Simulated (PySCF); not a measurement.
**C₃H₅NSi: core binding energies at several levels of theory**

How much do the core binding energies of C₃H₅NSi (`C#C[SiH2]N=C`) depend on the level of theory, and what does each level cost?

Computed with PySCF 2.14.0, with density-fitted response routines of our own, on a single molecule in the gas phase. Atoms are numbered from 0 throughout.

### 1 Starting geometry

10 atoms, charge 0, multiplicity 1; geometry from: GFN2-xTB. The atoms were then displaced at random by about 0.01 Å, so the start is not that level's minimum.

Bonds of the start (Å): C0–C1 1.24, C1–Si2 1.87, Si2–N3 1.68, N3–C4 1.27, C0–H5 1.01, Si2–H6 1.47, Si2–H7 1.46, C4–H8 1.09, C4–H9 1.09.

### 2 Optimising the geometry at PBE0-D3(BJ)/def2-SVP

The job: settings as JSON, then the geometry in Å.

```
{"job": {"xc": "PBE0", "basis": "def2-SVP", "d3": "d3bj", "grid": 1, "shake": 0.01, "kind": "geom"}, "charge": 0, "multiplicity": 1}
C      2.405500    -0.933440    -0.102230
C      1.526250    -0.064940    -0.121320
Si     0.122180     1.168230    -0.140760
N     -1.410320     0.515150     0.055330
C     -1.894430    -0.644850     0.206780
H      3.142960    -1.629760    -0.100190
H      0.298280     2.067370     1.012250
H      0.110750     1.828580    -1.444880
H     -1.282630    -1.540610     0.284880
H     -2.968110    -0.786640     0.329100
```

Run with:

```console
$ OMP_NUM_THREADS=1 python probes_run.py task.json out
```

One launch serves the whole session: the jobs run in the order shown.

The log of the run:

```text
step   0  E = -460.93784851  max force = 0.066704
step   1  E = -460.94573070  max force = 0.006989
step   2  E = -460.94607684  max force = 0.006547
step   3  E = -460.94631137  max force = 0.003704
step   4  E = -460.94639968  max force = 0.002654
step   5  E = -460.94643794  max force = 0.000746
step   6  E = -460.94644311  max force = 0.000215
optimisation converged
```

It took 20 s on 1 thread of Arm Neoverse V2, shared host; peak memory 0.4 GiB.

The steps of the relaxation:

| step | energy from step 0 (eV) | largest force component (eV/Å) |
| --- | --- | --- |
| 0 | 0.0000 | 3.4301 |
| 1 | -0.2145 | 0.3594 |
| 2 | -0.2239 | 0.3367 |
| 3 | -0.2303 | 0.1905 |
| 4 | -0.2327 | 0.1365 |
| 5 | -0.2337 | 0.0384 |
| 6 | -0.2339 | 0.0111 |

Close pairs (by a distance rule), those that changed most:

| bond | before (Å) | after (Å) | change (Å) |
| --- | --- | --- | --- |
| Si2–N3 | 1.677 | 1.751 | +0.074 |
| C0–H5 | 1.014 | 1.076 | +0.062 |
| C1–Si2 | 1.869 | 1.841 | -0.027 |
| Si2–H7 | 1.462 | 1.488 | +0.026 |
| C4–H8 | 1.088 | 1.111 | +0.024 |
| C0–C1 | 1.236 | 1.218 | -0.018 |
| C4–H9 | 1.090 | 1.106 | +0.016 |
| Si2–H6 | 1.473 | 1.488 | +0.015 |

The next job starts from the end point, and lists it.

| at the end point | value |
| --- | --- |
| point group (found at 0.08 Å tolerance) | Cs |
| rotational constants (GHz, main isotopes) | 6.978, 2.843, 2.069 |
| dipole moment (D) | 1.93 |

### 3 X-ray photoelectron lines: SCAN, X2C

The job: settings as JSON, then the geometry in Å.

```
{"job": {"kind": "xps"}, "charge": 0, "multiplicity": 1}
C      2.215474    -0.971579    -0.088157
C      1.408537    -0.059725    -0.112485
Si     0.100404     1.236143    -0.136811
N     -1.499078     0.552933     0.065513
C     -1.765718    -0.671346     0.214667
H      2.938087    -1.768936    -0.066915
H      0.336117     2.196269     0.975057
H      0.136450     1.947575    -1.442758
H     -1.005420    -1.481487     0.233587
H     -2.814407    -1.001104     0.337094
```

Level: delta-SCF UKS SCAN, pcX-2 on the ionised atom, pcseg-1 elsewhere, spin-free X2C.

The log of the run:

```text
ground state, core basis on atom 0 (C), 130 functions
  cycle   1  E = -461.92913564  |g| = 5.28e-01
  cycle   2  E = -461.79351158  |g| = 8.77e-01
  cycle   3  E = -461.97984284  |g| = 2.71e-01
  cycle   4  E = -461.99846285  |g| = 5.65e-02
  cycle   5  E = -461.99860783  |g| = 5.31e-02
  cycle   6  E = -461.99934118  |g| = 7.44e-03
  cycle   7  E = -461.99935447  |g| = 1.73e-03
  cycle   8  E = -461.99935691  |g| = 7.45e-04
  cycle   9  E = -461.99935702  |g| = 1.88e-04
  E(ground) = -462.03979412 Eh
hole in C 1s of atom 0
  cycle   1  E = -450.73799486  |g| = 1.50e+00
  cycle   2  E = -446.95009637  |g| = 2.62e+00
  cycle   3  E = -450.71904810  |g| = 1.02e+00
  cycle   4  E = -451.06801337  |g| = 7.17e-01
  cycle   5  E = -451.28006896  |g| = 2.76e-01
  cycle   6  E = -451.31599060  |g| = 7.48e-02
  cycle   7  E = -451.31872047  |g| = 3.91e-02
  cycle   8  E = -451.31944814  |g| = 2.28e-02
  cycle   9  E = -451.31985716  |g| = 8.21e-03
  cycle  10  E = -451.32003414  |g| = 5.49e-03
  cycle  11  E = -451.32011463  |g| = 2.37e-03
  cycle  12  E = -451.32012902  |g| = 1.01e-03
  cycle  13  E = -451.32012957  |g| = 3.84e-04
  E(ion) = -451.35918036 Eh   <S^2> = 0.8540   hole on atom = 1.000   binding energy = 290.634 eV
ground state, core basis on atom 1 (C), 130 functions
  cycle   1  E = -462.00003339  |g| = 6.57e-02
  cycle   2  E = -461.99772117  |g| = 9.92e-02
  cycle   3  E = -461.99968299  |g| = 4.91e-02
  cycle   4  E = -462.00033687  |g| = 4.99e-03
  cycle   5  E = -462.00034335  |g| = 2.14e-03
  cycle   6  E = -462.00034447  |g| = 4.35e-04
  E(ground) = -462.04064232 Eh
hole in C 1s of atom 1
  cycle   1  E = -450.75475988  |g| = 1.51e+00
  cycle   2  E = -448.40532666  |g| = 2.31e+00
  cycle   3  E = -450.91218550  |g| = 8.46e-01
  cycle   4  E = -451.11094568  |g| = 6.75e-01
  cycle   5  E = -451.30204000  |g| = 2.33e-01
  cycle   6  E = -451.32702760  |g| = 6.84e-02
  cycle   7  E = -451.32996521  |g| = 2.42e-02
  cycle   8  E = -451.33037795  |g| = 2.06e-02
  cycle   9  E = -451.33079140  |g| = 8.85e-03
  cycle  10  E = -451.33102318  |g| = 5.82e-03
  cycle  11  E = -451.33109486  |g| = 2.32e-03
  cycle  12  E = -451.33110554  |g| = 7.42e-04
  cycle  13  E = -451.33110568  |g| = 2.78e-04
  E(ion) = -451.36990636 Eh   <S^2> = 0.8637   hole on atom = 1.000   binding energy = 290.366 eV
ground state, core basis on atom 2 (Si), 141 functions
  cycle   1  E = -462.09424736  |g| = 2.89e-01
  cycle   2  E = -462.09247574  |g| = 9.58e-02
  cycle   3  E = -462.08132657  |g| = 2.20e-01
  cycle   4  E = -462.09462119  |g| = 2.09e-02
  cycle   5  E = -462.09469342  |g| = 5.48e-03
  cycle   6  E = -462.09470013  |g| = 1.60e-03
  cycle   7  E = -462.09470118  |g| = 3.24e-04
  E(ground) = -462.09289722 Eh
hole in Si 1s of atom 2
  cycle   1  E = -393.14750639  |g| = 4.35e+00
  cycle   2  E = -392.84465538  |g| = 2.30e+00
  cycle   3  E = -392.93467739  |g| = 1.43e+00
  cycle   4  E = -393.90879064  |g| = 7.29e-01
  cycle   5  E = -394.16488212  |g| = 2.69e-01
  cycle   6  E = -394.20092924  |g| = 7.18e-02
  cycle   7  E = -394.20350996  |g| = 2.53e-02
  cycle   8  E = -394.20387878  |g| = 8.03e-03
  cycle   9  E = -394.20391810  |g| = 2.67e-03
  cycle  10  E = -394.20392032  |g| = 2.06e-03
  cycle  11  E = -394.20392297  |g| = 3.98e-04
  E(ion) = -394.21000792 Eh   <S^2> = 0.7523   hole on atom = 1.000   binding energy = 1847.188 eV
hole in Si 2p of atom 2
  cycle   1  E = -457.80778041  |g| = 1.24e+00
  cycle   2  E = -457.32472414  |g| = 1.34e+00
  cycle   3  E = -457.77759417  |g| = 7.79e-01
  cycle   4  E = -458.09816324  |g| = 2.57e-01
  cycle   5  E = -458.12718664  |g| = 9.56e-02
  cycle   6  E = -458.13179600  |g| = 2.90e-02
  cycle   7  E = -458.13215471  |g| = 1.58e-02
  cycle   8  E = -458.13226327  |g| = 5.14e-03
  cycle   9  E = -458.13227533  |g| = 1.73e-03
  cycle  10  E = -458.13227651  |g| = 4.83e-04
  E(ion) = -458.14157257 Eh   <S^2> = 0.7516   hole on atom = 1.003   binding energy = 107.521 eV
  2p3/2 = 107.284 eV   2p1/2 = 107.909 eV
ground state, core basis on atom 3 (N), 130 functions
  cycle   1  E = -462.01159131  |g| = 7.71e-02
  cycle   2  E = -462.01140792  |g| = 3.97e-02
  cycle   3  E = -462.01098283  |g| = 5.86e-02
  cycle   4  E = -462.01174422  |g| = 7.66e-03
  cycle   5  E = -462.01175975  |g| = 2.35e-03
  cycle   6  E = -462.01175992  |g| = 6.81e-04
  cycle   7  E = -462.01176168  |g| = 1.25e-04
  E(ground) = -462.04992497 Eh
hole in N 1s of atom 3
  cycle   1  E = -446.42710646  |g| = 1.86e+00
  cycle   2  E = -443.94939892  |g| = 2.50e+00
  cycle   3  E = -445.54019674  |g| = 1.49e+00
  cycle   4  E = -447.13070301  |g| = 1.74e-01
  cycle   5  E = -447.10066959  |g| = 2.87e-01
  cycle   6  E = -447.14127451  |g| = 8.73e-02
  cycle   7  E = -447.14494310  |g| = 3.36e-02
  cycle   8  E = -447.14551002  |g| = 1.02e-02
  cycle   9  E = -447.14557462  |g| = 3.04e-03
  cycle  10  E = -447.14558616  |g| = 1.32e-03
  cycle  11  E = -447.14559039  |g| = 4.58e-04
  E(ion) = -447.18269221 Eh   <S^2> = 0.7841   hole on atom = 1.000   binding energy = 404.558 eV
ground state, core basis on atom 4 (C), 130 functions
  cycle   1  E = -461.99838765  |g| = 5.65e-02
  cycle   2  E = -461.99836069  |g| = 1.64e-02
  cycle   3  E = -461.99816509  |g| = 3.16e-02
  cycle   4  E = -461.99841420  |g| = 7.65e-03
  cycle   5  E = -461.99842956  |g| = 1.32e-03
  cycle   6  E = -461.99842906  |g| = 6.79e-04
  cycle   7  E = -461.99842911  |g| = 5.22e-05
  E(ground) = -462.03786146 Eh
hole in C 1s of atom 4
  cycle   1  E = -450.69003390  |g| = 1.50e+00
  cycle   2  E = -448.42303181  |g| = 2.28e+00
  cycle   3  E = -449.60001532  |g| = 1.55e+00
  cycle   4  E = -451.16729685  |g| = 4.53e-01
  cycle   5  E = -451.18136789  |g| = 4.12e-01
  cycle   6  E = -451.25391398  |g| = 1.19e-01
  cycle   7  E = -451.26012596  |g| = 5.62e-02
  cycle   8  E = -451.26178850  |g| = 1.65e-02
  cycle   9  E = -451.26206515  |g| = 8.44e-03
  cycle  10  E = -451.26221410  |g| = 6.24e-03
  cycle  11  E = -451.26231656  |g| = 3.49e-03
  cycle  12  E = -451.26236788  |g| = 1.43e-03
  cycle  13  E = -451.26236832  |g| = 6.26e-04
  cycle  14  E = -451.26236883  |g| = 3.12e-04
  E(ion) = -451.30016023 Eh   <S^2> = 0.8419   hole on atom = 1.000   binding energy = 292.188 eV
```

It took 26 s on 1 thread of Arm Neoverse V2, shared host; peak memory 0.48 GiB.

Binding energies by hole, beside the orbital energy of the ground state; the difference holds orbital relaxation and, for a density functional, its self-interaction error:

| hole | stands for | environment | ΔSCF (eV; 2p as the shell's mean) | −ε (eV) | ⟨S²⟩ |
| --- | --- | --- | --- | --- | --- |
| C1s on C0 | C0 | terminal alkyne carbon | 290.63 (doubtful) | 274.1 | 0.854 |
| C1s on C1 | C1 | alkyne carbon | 290.37 (doubtful) | 273.6 | 0.864 |
| Si1s on Si2 | Si2 | silicon bonded to C, N, 2 H | 1847.19 | 1793.9 | 0.752 |
| Si2p on Si2 | Si2 | silicon bonded to C, N, 2 H | 107.49 | 96.7 | 0.752 |
| N1s on N3 | N3 | imine nitrogen | 404.56 | 385.9 | 0.784 |
| C1s on C4 | C4 | C=N carbon | 292.19 | 275.4 | 0.842 |

Doubtful: the ion did not converge, its hole moved, or its ⟨S²⟩ is well above 0.75. Rows just under that mark are hardly safer.

With the spin-orbit splitting: Si2 2p3/2 107.28, 2p1/2 107.91 eV. The table gives each 2p level as the mean over the whole 2p shell (two parts 2p3/2, one part 2p1/2), which differs a little from the single hole in the log.

### 4 Core-electron binding energies: B3LYP, X2C

Same as in step 3 but for these lines:

```diff
@@ -1,2 +1,2 @@
-{"job": {"kind": "xps"}, "charge": 0, "multiplicity": 1}
+{"job": {"kind": "xps", "xc": "B3LYP"}, "charge": 0, "multiplicity": 1}
 C      2.215474    -0.971579    -0.088157
```

With the program's defaults for keys left out, this is: delta-SCF UKS B3LYP, pcX-2 on the ionised atom, pcseg-1 elsewhere, spin-free X2C.

The log of the run:

```text
ground state, core basis on atom 0 (C), 130 functions
  cycle   1  E = -462.07026546  |g| = 4.72e-01
  cycle   2  E = -461.99418987  |g| = 7.36e-01
  cycle   3  E = -462.11874842  |g| = 1.68e-01
  cycle   4  E = -462.12529554  |g| = 3.72e-02
  cycle   5  E = -462.12547562  |g| = 2.84e-02
  cycle   6  E = -462.12567432  |g| = 3.63e-03
  cycle   7  E = -462.12567883  |g| = 4.46e-04
  E(ground) = -462.12558809 Eh
hole in C 1s of atom 0
  cycle   1  E = -450.86707846  |g| = 1.51e+00
  cycle   2  E = -448.32223096  |g| = 2.40e+00
  cycle   3  E = -451.07372039  |g| = 8.20e-01
  cycle   4  E = -451.29030030  |g| = 5.65e-01
  cycle   5  E = -451.42245655  |g| = 1.79e-01
  cycle   6  E = -451.43625987  |g| = 3.97e-02
  cycle   7  E = -451.43711276  |g| = 1.48e-02
  cycle   8  E = -451.43722972  |g| = 9.09e-03
  cycle   9  E = -451.43728823  |g| = 3.23e-03
  cycle  10  E = -451.43731391  |g| = 1.86e-03
  cycle  11  E = -451.43732453  |g| = 8.33e-04
  cycle  12  E = -451.43732598  |g| = 1.70e-04
  E(ion) = -451.43730881 Eh   <S^2> = 0.7864   hole on atom = 1.000   binding energy = 290.843 eV
ground state, core basis on atom 1 (C), 130 functions
  cycle   1  E = -462.12627473  |g| = 4.56e-02
  cycle   2  E = -462.12574983  |g| = 5.01e-02
  cycle   3  E = -462.12611416  |g| = 3.28e-02
  cycle   4  E = -462.12638858  |g| = 3.66e-03
  cycle   5  E = -462.12639219  |g| = 8.63e-04
  cycle   6  E = -462.12639165  |g| = 1.22e-04
  E(ground) = -462.12623679 Eh
hole in C 1s of atom 1
  cycle   1  E = -450.88580036  |g| = 1.51e+00
  cycle   2  E = -449.33319728  |g| = 2.14e+00
  cycle   3  E = -451.24003354  |g| = 6.38e-01
  cycle   4  E = -451.33116898  |g| = 5.03e-01
  cycle   5  E = -451.43785959  |g| = 1.56e-01
  cycle   6  E = -451.44812520  |g| = 5.46e-02
  cycle   7  E = -451.44963886  |g| = 1.64e-02
  cycle   8  E = -451.44979430  |g| = 6.36e-03
  cycle   9  E = -451.44985628  |g| = 2.92e-03
  cycle  10  E = -451.44989258  |g| = 1.26e-03
  cycle  11  E = -451.44989834  |g| = 4.51e-04
  E(ion) = -451.44984383 Eh   <S^2> = 0.7854   hole on atom = 1.000   binding energy = 290.519 eV
ground state, core basis on atom 2 (Si), 141 functions
  cycle   1  E = -462.19358540  |g| = 1.66e-01
  cycle   2  E = -462.19364518  |g| = 4.44e-02
  cycle   3  E = -462.19355724  |g| = 3.96e-02
  cycle   4  E = -462.19382725  |g| = 1.87e-02
  cycle   5  E = -462.19390190  |g| = 1.87e-03
  cycle   6  E = -462.19390221  |g| = 7.63e-04
  cycle   7  E = -462.19390172  |g| = 1.53e-04
  E(ground) = -462.19379127 Eh
hole in Si 1s of atom 2
  cycle   1  E = -393.28440311  |g| = 4.39e+00
  cycle   2  E = -393.33820372  |g| = 2.13e+00
  cycle   3  E = -393.63887012  |g| = 1.12e+00
  cycle   4  E = -394.15425134  |g| = 6.16e-01
  cycle   5  E = -394.34179606  |g| = 1.82e-01
  cycle   6  E = -394.35804688  |g| = 3.97e-02
  cycle   7  E = -394.35879942  |g| = 1.38e-02
  cycle   8  E = -394.35887747  |g| = 6.36e-03
  cycle   9  E = -394.35889568  |g| = 1.47e-03
  cycle  10  E = -394.35889702  |g| = 3.70e-04
  E(ion) = -394.35878120 Eh   <S^2> = 0.7518   hole on atom = 1.000   binding energy = 1845.885 eV
hole in Si 2p of atom 2
  cycle   1  E = -457.91446090  |g| = 1.23e+00
  cycle   2  E = -457.68757265  |g| = 1.17e+00
  cycle   3  E = -458.05268575  |g| = 5.89e-01
  cycle   4  E = -458.22508985  |g| = 1.84e-01
  cycle   5  E = -458.23995136  |g| = 6.25e-02
  cycle   6  E = -458.24189168  |g| = 1.59e-02
  cycle   7  E = -458.24200226  |g| = 6.74e-03
  cycle   8  E = -458.24202293  |g| = 1.06e-03
  cycle   9  E = -458.24202318  |g| = 4.84e-04
  E(ion) = -458.24190408 Eh   <S^2> = 0.7517   hole on atom = 1.002   binding energy = 107.536 eV
  2p3/2 = 107.303 eV   2p1/2 = 107.922 eV
ground state, core basis on atom 3 (N), 130 functions
  cycle   1  E = -462.13656809  |g| = 5.58e-02
  cycle   2  E = -462.13636056  |g| = 3.87e-02
  cycle   3  E = -462.13636930  |g| = 3.89e-02
  cycle   4  E = -462.13669500  |g| = 5.11e-03
  cycle   5  E = -462.13669949  |g| = 2.35e-03
  cycle   6  E = -462.13670102  |g| = 3.19e-04
  E(ground) = -462.13643145 Eh
hole in N 1s of atom 3
  cycle   1  E = -446.56232934  |g| = 1.87e+00
  cycle   2  E = -444.31489057  |g| = 2.45e+00
  cycle   3  E = -446.87503015  |g| = 7.84e-01
  cycle   4  E = -447.23998573  |g| = 2.69e-01
  cycle   5  E = -447.23563697  |g| = 2.66e-01
  cycle   6  E = -447.26842535  |g| = 8.63e-02
  cycle   7  E = -447.27188939  |g| = 1.20e-02
  cycle   8  E = -447.27196452  |g| = 4.46e-03
  cycle   9  E = -447.27198189  |g| = 1.46e-03
  cycle  10  E = -447.27198575  |g| = 6.66e-04
  cycle  11  E = -447.27198711  |g| = 2.42e-04
  E(ion) = -447.27171843 Eh   <S^2> = 0.7677   hole on atom = 1.000   binding energy = 404.489 eV
ground state, core basis on atom 4 (C), 130 functions
  cycle   1  E = -462.12459530  |g| = 5.62e-02
  cycle   2  E = -462.12349639  |g| = 8.07e-02
  cycle   3  E = -462.12482244  |g| = 2.04e-02
  cycle   4  E = -462.12491472  |g| = 2.72e-03
  cycle   5  E = -462.12491706  |g| = 1.18e-03
  cycle   6  E = -462.12491562  |g| = 3.63e-04
  E(ground) = -462.12468569 Eh
hole in C 1s of atom 4
  cycle   1  E = -450.82061832  |g| = 1.50e+00
  cycle   2  E = -448.82793046  |g| = 2.18e+00
  cycle   3  E = -450.79628791  |g| = 9.83e-01
  cycle   4  E = -451.28503864  |g| = 4.65e-01
  cycle   5  E = -451.35219714  |g| = 2.54e-01
  cycle   6  E = -451.37758456  |g| = 8.46e-02
  cycle   7  E = -451.38088616  |g| = 2.93e-02
  cycle   8  E = -451.38131498  |g| = 9.41e-03
  cycle   9  E = -451.38139719  |g| = 3.05e-03
  cycle  10  E = -451.38142086  |g| = 1.87e-03
  cycle  11  E = -451.38143303  |g| = 7.82e-04
  cycle  12  E = -451.38143632  |g| = 2.61e-04
  E(ion) = -451.38119910 Eh   <S^2> = 0.7813   hole on atom = 1.000   binding energy = 292.345 eV
```

Run time: 30 s. Hardware: 1 thread of Arm Neoverse V2, shared host; peak memory 0.55 GiB.

Binding energies by hole, beside the orbital energy of the ground state; the difference holds orbital relaxation and, for a density functional, its self-interaction error:

| hole | stands for | environment | ΔSCF (eV; 2p as the shell's mean) | −ε (eV) | ⟨S²⟩ |
| --- | --- | --- | --- | --- | --- |
| C1s on C0 | C0 | terminal alkyne carbon | 290.84 | 277.4 | 0.786 |
| C1s on C1 | C1 | alkyne carbon | 290.52 | 277.0 | 0.785 |
| Si1s on Si2 | Si2 | silicon bonded to C, N, 2 H | 1845.88 | 1803.5 | 0.752 |
| Si2p on Si2 | Si2 | silicon bonded to C, N, 2 H | 107.51 | 99.3 | 0.752 |
| N1s on N3 | N3 | imine nitrogen | 404.49 | 389.7 | 0.768 |
| C1s on C4 | C4 | C=N carbon | 292.35 | 278.7 | 0.781 |

With the spin-orbit splitting: Si2 2p3/2 107.30, 2p1/2 107.92 eV. The table gives each 2p level as the mean over the whole 2p shell (two parts 2p3/2, one part 2p1/2), which differs a little from the single hole in the log.

(Continued in part 2 of 4.)
